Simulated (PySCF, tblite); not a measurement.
# AgF₄−: changes of charge, part 2 of 2

tblite 0.8.0 and PySCF 2.14.0. Atoms count from 0. Earlier steps stand in the parts before.

## Step 12: Single point (AgF4−): PBE0-D3(BJ)/def2-SV(P)

Geometry: BP86-D3(BJ)/ma-def2-SVP.

Job settings and geometry (Å):

```
{"job": {"kind": "sp", "xc": "PBE0", "basis": "def2-SV(P)", "d3": "d3bj", "grid": 2}, "charge": -1, "multiplicity": 1}
Ag     0.003413     0.001118    -0.006892
F      1.962359    -0.034338    -0.004415
F      0.038874     1.960054    -0.003953
F     -1.955544     0.036570    -0.009391
F     -0.032034    -1.957815    -0.009824
```

The log of the run:

```text
coarse grid: 29408 points
cycle   1  E = -544.8114036843  dE = -1.197e+01  |g| = 1.654e+00  |ddm| = 3.647e+00
cycle   2  E = -526.1266994190  dE =  1.868e+01  |g| = 5.809e+00  |ddm| = 9.485e+00
cycle   3  E = -545.4134319358  dE = -1.929e+01  |g| = 9.446e-01  |ddm| = 9.166e+00
cycle   4  E = -545.5942992257  dE = -1.809e-01  |g| = 4.781e-01  |ddm| = 8.298e-01
cycle   5  E = -545.6378530414  dE = -4.355e-02  |g| = 2.249e-02  |ddm| = 3.755e-01
cycle   6  E = -545.6379325768  dE = -7.954e-05  |g| = 6.988e-03  |ddm| = 2.364e-02
cycle   7  E = -545.6379462203  dE = -1.364e-05  |g| = 1.044e-03  |ddm| = 6.733e-03
cycle   8  E = -545.6379459655  dE =  2.548e-07  |g| = 1.655e-03  |ddm| = 2.060e-03
final grid: 60856 points
cycle   9  E = -545.6378087429  dE =  2.699e-06  |g| = 4.096e-03  |ddm| = 4.251e-03
cycle  10  E = -545.6377917255  dE =  1.702e-05  |g| = 1.019e-02  |ddm| = 1.053e-02
cycle  11  E = -545.6378120162  dE = -2.029e-05  |g| = 1.321e-04  |ddm| = 7.517e-03
cycle  12  E = -545.6378120193  dE = -3.109e-09  |g| = 2.937e-05  |ddm| = 1.144e-04
converged SCF energy = -545.6378120193
```

It took 0.97 s on 1 thread of AMD EPYC 9R45, shared host; peak memory 0.49 GiB.

Energy -545.637812 Eh. This run belongs to a set with a faulty input, which the set's summary names.

## Step 13: Single point (AgF₄ (quartet)): PBE0-D3(BJ)/def2-SV(P)

Geometry: BP86-D3(BJ)/ma-def2-SVP, that of another charge or spin state.

Job settings and geometry (Å):

```
{"job": {"kind": "sp", "xc": "PBE0", "basis": "def2-SV(P)", "d3": "d3bj", "grid": 2}, "charge": 0, "multiplicity": 4}
Ag     0.003413     0.001118    -0.006892
F      1.962359    -0.034338    -0.004415
F      0.038874     1.960054    -0.003953
F     -1.955544     0.036570    -0.009391
F     -0.032034    -1.957815    -0.009824
```

The log of the run:

```text
coarse grid: 29408 points
cycle   1  E = -544.5076926718  dE = -1.167e+01  |g| = 1.117e+00  |ddm| = 2.654e+00
cycle   2  E = -529.3687196693  dE =  1.514e+01  |g| = 4.228e+00  |ddm| = 5.346e+00
cycle   3  E = -545.2025851815  dE = -1.583e+01  |g| = 3.387e-01  |ddm| = 4.975e+00
cycle   4  E = -545.0573880746  dE =  1.452e-01  |g| = 7.384e-01  |ddm| = 1.378e+00
cycle   5  E = -545.0736544809  dE = -1.627e-02  |g| = 6.945e-01  |ddm| = 1.605e+00
cycle   6  E = -545.2612907549  dE = -1.876e-01  |g| = 3.225e-01  |ddm| = 1.378e+00
cycle   7  E = -545.2830837417  dE = -2.179e-02  |g| = 2.848e-01  |ddm| = 4.476e-01
cycle   8  E = -545.3174795411  dE = -3.440e-02  |g| = 1.667e-01  |ddm| = 3.451e-01
cycle   9  E = -545.3252464774  dE = -7.767e-03  |g| = 1.399e-01  |ddm| = 1.908e-01
cycle  10  E = -545.3303079601  dE = -5.061e-03  |g| = 1.176e-01  |ddm| = 1.066e-01
cycle  11  E = -545.3378029297  dE = -7.495e-03  |g| = 8.665e-02  |ddm| = 2.045e-01
cycle  12  E = -545.3362529005  dE =  1.550e-03  |g| = 1.124e-01  |ddm| = 3.676e-01
cycle  13  E = -545.3398832942  dE = -3.630e-03  |g| = 7.633e-02  |ddm| = 6.195e-02
cycle  14  E = -545.3428703151  dE = -2.987e-03  |g| = 2.038e-02  |ddm| = 9.648e-02
cycle  15  E = -545.3430735817  dE = -2.033e-04  |g| = 2.500e-03  |ddm| = 4.215e-02
cycle  16  E = -545.3430847537  dE = -1.117e-05  |g| = 2.051e-03  |ddm| = 1.119e-02
cycle  17  E = -545.3430872003  dE = -2.447e-06  |g| = 1.092e-03  |ddm| = 3.719e-03
final grid: 60856 points
cycle  18  E = -545.3430076977  dE =  7.027e-06  |g| = 4.227e-03  |ddm| = 4.256e-03
cycle  19  E = -545.3426944985  dE =  3.132e-04  |g| = 2.723e-02  |ddm| = 2.600e-02
cycle  20  E = -545.3430135034  dE = -3.190e-04  |g| = 2.261e-03  |ddm| = 2.308e-02
cycle  21  E = -545.3430142726  dE = -7.691e-07  |g| = 1.721e-03  |ddm| = 2.802e-03
cycle  22  E = -545.3430154999  dE = -1.227e-06  |g| = 2.604e-04  |ddm| = 1.261e-03
cycle  23  E = -545.3430155290  dE = -2.911e-08  |g| = 2.291e-04  |ddm| = 3.900e-04
cycle  24  E = -545.3430155554  dE = -2.637e-08  |g| = 1.403e-04  |ddm| = 3.753e-04
cycle  25  E = -545.3430155632  dE = -7.808e-09  |g| = 1.028e-04  |ddm| = 2.157e-04
cycle  26  E = -545.3430155677  dE = -4.515e-09  |g| = 6.941e-05  |ddm| = 1.465e-04
converged SCF energy = -545.3430155677
```

It took 2.9 s on 1 thread of AMD EPYC 9R45, shared host; peak memory 0.49 GiB.

Energy -545.343016 Eh. This run belongs to a set with a faulty input, which the set's summary names.

## Step 14: Single point (AgF4−): PBE0-D3(BJ)/def2-SV(P)

Geometry: BP86-D3(BJ)/ma-def2-SVP, that of another charge or spin state.

Job settings and geometry (Å):

```
{"job": {"kind": "sp", "xc": "PBE0", "basis": "def2-SV(P)", "d3": "d3bj", "grid": 2}, "charge": -1, "multiplicity": 1}
Ag     0.006893     0.002260    -0.013689
F      1.929463    -0.030181    -0.012516
F      0.041079     1.923850    -0.026950
F     -1.915583     0.034807    -0.014893
F     -0.027270    -1.919414    -0.000389
```

The log of the run:

```text
coarse grid: 29408 points
cycle   1  E = -544.8124989759  dE = -1.191e+01  |g| = 1.665e+00  |ddm| = 3.647e+00
cycle   2  E = -526.4334304828  dE =  1.838e+01  |g| = 5.880e+00  |ddm| = 9.490e+00
cycle   3  E = -545.4334485463  dE = -1.900e+01  |g| = 9.148e-01  |ddm| = 9.167e+00
cycle   4  E = -545.5995196802  dE = -1.661e-01  |g| = 4.730e-01  |ddm| = 8.178e-01
cycle   5  E = -545.6402099283  dE = -4.069e-02  |g| = 2.327e-02  |ddm| = 3.560e-01
cycle   6  E = -545.6402858560  dE = -7.593e-05  |g| = 8.273e-03  |ddm| = 2.108e-02
cycle   7  E = -545.6402956713  dE = -9.815e-06  |g| = 6.136e-03  |ddm| = 9.189e-03
cycle   8  E = -545.6403026134  dE = -6.942e-06  |g| = 1.193e-03  |ddm| = 5.087e-03
final grid: 60856 points
cycle   9  E = -545.6400539400  dE =  1.129e-06  |g| = 2.755e-03  |ddm| = 2.924e-03
cycle  10  E = -545.6400473506  dE =  6.589e-06  |g| = 6.474e-03  |ddm| = 6.696e-03
cycle  11  E = -545.6400553916  dE = -8.041e-06  |g| = 1.004e-04  |ddm| = 4.705e-03
cycle  12  E = -545.6400553932  dE = -1.646e-09  |g| = 3.877e-05  |ddm| = 1.007e-04
converged SCF energy = -545.6400553932
```

Wall time 0.96 s (1 thread of AMD EPYC 9R45, shared host); peak memory 0.49 GiB.

Energy -545.640055 Eh. This run belongs to a set with a faulty input, which the set's summary names.

## Step 15: Single point (AgF4 (quartet)): PBE0-D3(BJ)/def2-SV(P)

Geometry: BP86-D3(BJ)/ma-def2-SVP, that of another charge or spin state.

Job settings and geometry (Å):

```
{"job": {"kind": "sp", "xc": "PBE0", "basis": "def2-SV(P)", "d3": "d3bj", "grid": 2}, "charge": 0, "multiplicity": 4}
Ag     0.006893     0.002260    -0.013689
F      1.929463    -0.030181    -0.012516
F      0.041079     1.923850    -0.026950
F     -1.915583     0.034807    -0.014893
F     -0.027270    -1.919414    -0.000389
```

The log of the run:

```text
coarse grid: 29408 points
cycle   1  E = -544.4974146415  dE = -1.159e+01  |g| = 1.121e+00  |ddm| = 2.654e+00
cycle   2  E = -529.6736224018  dE =  1.482e+01  |g| = 4.254e+00  |ddm| = 5.327e+00
cycle   3  E = -545.1814570172  dE = -1.551e+01  |g| = 3.816e-01  |ddm| = 4.955e+00
cycle   4  E = -544.4767251587  dE =  7.047e-01  |g| = 1.248e+00  |ddm| = 1.266e+00
cycle   5  E = -544.8089811072  dE = -3.323e-01  |g| = 1.016e+00  |ddm| = 1.487e+00
cycle   6  E = -544.9351406512  dE = -1.262e-01  |g| = 8.572e-01  |ddm| = 1.131e+00
cycle   7  E = -545.1416501367  dE = -2.065e-01  |g| = 5.819e-01  |ddm| = 1.423e+00
cycle   8  E = -545.2583634644  dE = -1.167e-01  |g| = 3.831e-01  |ddm| = 1.172e+00
cycle   9  E = -545.2919717190  dE = -3.361e-02  |g| = 2.779e-01  |ddm| = 1.151e-01
cycle  10  E = -545.3266558746  dE = -3.468e-02  |g| = 1.077e-01  |ddm| = 1.917e-01
cycle  11  E = -545.3330960373  dE = -6.440e-03  |g| = 3.290e-02  |ddm| = 1.219e-01
...
cycle  34  E = -545.3337449606  dE = -2.380e-08  |g| = 1.692e-04  |ddm| = 6.247e-04
cycle  35  E = -545.3337449710  dE = -1.039e-08  |g| = 5.101e-05  |ddm| = 1.606e-03
cycle  36  E = -545.3337450064  dE = -3.535e-08  |g| = 5.063e-05  |ddm| = 1.014e-03
cycle  37  E = -545.3337450520  dE = -4.561e-08  |g| = 4.970e-05  |ddm| = 9.979e-04
cycle  38  E = -545.3337451037  dE = -5.172e-08  |g| = 4.507e-05  |ddm| = 1.157e-03
cycle  39  E = -545.3337451580  dE = -5.434e-08  |g| = 3.763e-05  |ddm| = 1.143e-03
cycle  40  E = -545.3337452054  dE = -4.736e-08  |g| = 4.166e-05  |ddm| = 1.080e-03
cycle  41  E = -545.3337452275  dE = -2.209e-08  |g| = 3.705e-05  |ddm| = 5.026e-04
cycle  42  E = -545.3337452410  dE = -1.350e-08  |g| = 3.725e-05  |ddm| = 3.764e-04
cycle  43  E = -545.3337452428  dE = -1.805e-09  |g| = 3.754e-05  |ddm| = 2.758e-04
converged SCF energy = -545.3337452428
```

Run time: 4.9 s. Hardware: 1 thread of AMD EPYC 9R45, shared host; peak memory 0.49 GiB.

Energy -545.333745 Eh. This run belongs to a set with a faulty input, which the set's summary names.

## Step 16: Changes of charge: PBE0-D3(BJ)/def2-SV(P)

This step combines the energies above: geometries from BP86-D3(BJ)/ma-def2-SVP, zero-point and thermal terms from GFN2-xTB.

Job settings and geometry (Å):

```
{"job": {"kind": "rx", "dirs": [1], "deep": 3, "geom": {"xc": "BP86", "basis": "ma-def2-SVP", "d3": "d3bj", "grid": 1}, "level": {"xc": "PBE0", "basis": "def2-SV(P)", "d3": "d3bj"}}, "charge": -1, "multiplicity": 1}
Ag     0.003413     0.001118    -0.006892
F      1.962359    -0.034338    -0.004415
F      0.038874     1.960054    -0.003953
F     -1.955544     0.036570    -0.009391
F     -0.032034    -1.957815    -0.009824
```

Output (the driver's rows laid out field by field):

```text
ionisation and electron attachment, PBE0-D3(BJ)/def2-SV(P) // BP86-D3(BJ)/ma-def2-SVP

row 1
  change                  oxidation
  charge                  0
  multiplicity            2
  vertical_ev             8.0218
  vertical_s2             3.768
  formula                 AgF4
  kept                    yes
  pieces                  1
  point_group             D4h
  adiabatic_electronic_ev 8.2741
  adiabatic_ev            8.2793
  free_energy_ev          8.2653
  s2                      3.766
  bonds_moved             0 2 1.959 1.922; 0 4 1.959 1.922; 0 3 1.959 1.923; 0 1 1.959 1.923
  vertical_back_ev        8.3351
  relaxation_parent_ev    -0.061
  relaxation_ion_ev       -0.2523
  reorganisation_ev       -0.3133
  faults                  relaxed_structure_higher_than_vertical
```

Run time: 10 s. Hardware: 1 thread of AMD EPYC 9R45, shared host; peak memory 0.49 GiB.

What is wrong: the input is at fault (one of the partners is given too high a spin), so its values are no properties of the molecule.

## Step 17: What came out

What follows sums up all 2 parts.

```
                                 quantity                               value
strongest single infrared mode (GFN2-xTB)                519 cm⁻¹, 178 km/mol
             zero-point energy (GFN2-xTB)                        4.0 kcal/mol
                              point group                                 D4h
     rotational constants (main isotopes)                3.46, 3.46, 1.73 GHz
                                     runs  0 failed, 1 ended on unsound input
```

What this shows: No mode is imaginary among the 9: a minimum at this level. Unscaled tight-binding wavenumbers are off by several per cent, some by more. Its intensities can rank the bands wrongly. Over 4 steps the energy fell by 0.279 eV; of the close pairs, Ag0–F3 changed most, 1.873 to 1.959 Å (BP86/ma-def2-SVP). Steps that list no spin-orbit terms leave them out, which matters at and beside the heavy atoms.
